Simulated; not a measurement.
# Relaxation of TaH

The start is TaH, a borrowed structure type, volume estimated. Where does it settle when we relax cell and atoms, and what is it like there?

All numbers below are computed with an electronic-structure code (DFT, r2SCAN, no spin polarisation, plane waves, PAW).

### Step 1. The system as given

The structure is hexagonal, space group P-6m2 (No. 187). The conventional cell has a = 2.848 Å, b = 2.848 Å, c = 2.795 Å, α = 90.00°, β = 90.00°, γ = 120.00°. H (site symmetry -6m2) is surrounded by 6 Ta at 2.16 Å. Ta (site symmetry -6m2) is surrounded by 6 H at 2.16 Å.

In its conventional cell, by symmetry (the run takes the cell typed in the input):

```cif
data_structure
_symmetry_space_group_name_H-M 'P-6m2'
_symmetry_Int_Tables_number 187
_cell_length_a 2.8484
_cell_length_b 2.8484
_cell_length_c 2.7950
_cell_angle_alpha 90.000
_cell_angle_beta 90.000
_cell_angle_gamma 120.000
_cell_volume 19.64
loop_
_atom_site_label
_atom_site_type_symbol
_atom_site_symmetry_multiplicity
_atom_site_Wyckoff_symbol
_atom_site_fract_x
_atom_site_fract_y
_atom_site_fract_z
_atom_site_occupancy
H1 H 1 a 0.00000 0.00000 0.00000 1
Ta1 Ta 1 f 0.66667 0.33333 0.50000 1
```

It starts from an earlier solution of the starting cell (checkpoint.read).

### Step 2. The walk to rest

The input, input.yaml:

```yaml
crystal:
  lattice:
    - [1.424181, 2.466751, 0.0]
    - [-1.424181, 2.466751, 0.0]
    - [0.0, 0.0, 2.795039]
  atoms:
    - { symbol: H, position: [0.0, 0.0, 0.0] }
    - { symbol: Ta, position: [0.3333, 0.3334, 0.5] }
  symmetry: { tolerance: 0.0003 }
kpoints:
  mp_grid: { grid: [12, 12, 10], shift: [0, 0, 0] }
magnetization:
  spin_polarized: false
scf:
  occupations: { method: gaussian, width: 0.0127 }
  lower_state_search: "off"
hamiltonian:
  pseudopotentials: { kind: paw }
  xc: r2scan
basis:
  ecutwfc: 500
  fft_grid_basis: typed
relax:
  max_steps: 80
  cell: { p_target: 0.0 }
output:
  forces: true
  stress: true
  eigenvalues: true
  bader: true
  populations: true
  elf: true
  write_potential: true
  volumetric_format: npy
  dos:
    e_range: [-12, 8]
    de: 0.05
    projected: { site_lists: { H: [H], Ta: [Ta] } }
checkpoint:
  read: saved_state
```

On the command line:

```console
> dft run input.yaml --threads 2 --pin off --max-ram 3584MiB --backend cpu --events-out ev --progress --plain --runs-dir out
```

What does the calculation give? Wanted: moves; energy gained; largest move; cell; volume; pressure at the end; character; Bader charges.

The runs gave:

```
                                                 quantity                                                                      value
                                                    moves                                                                          3
                                            energy gained                                                              38.2 meV/atom
                                             largest move                                                                     0.00 Å
                     space group (0.01 Å), before / after                                                              P-6m2 / P-6m2
                                                     cell  a = 2.941 Å, b = 2.941 Å, c = 2.788 Å, α = 90.00°, β = 90.00°, γ = 60.00°
                                                   volume                                                     10.44 Å³/atom (+6.3 %)
                                      pressure at the end                                                                  -0.02 GPa
           formation energy (elements from separate runs)                                                               0.33 eV/atom
                                                character                                                                      metal
density of states, mean within 0.25 eV of the Fermi level                                                       0.66 per eV per cell
                                            Bader charges                                                        H -0.57, Ta +0.57 e
```

What this shows: The volume grew by 6.3 %, and the atoms end where they began within the cell; the energy fell by 38.2 meV per atom. With 12 symmetry operations imposed, the end may be a saddle point towards distortions that break them. It is a metal; within 0.25 eV of the Fermi level the density of states averages 0.66 per eV per cell, mostly Ta d (90 %). Set against separate runs on the elements (H2 molecule, Ta bcc), it forms at 0.33 eV per atom, so at this geometry it is not bound against them. Ta loses most charge (+0.57 e on average) and H gains most (-0.57 e).

Cost: a run of the calculation behind this (2 atoms in its input) needed 26 s of wall time on 2 threads of Arm Neoverse V1, with a peak memory of 0.42 GiB. The host was shared, and the program was a development build.
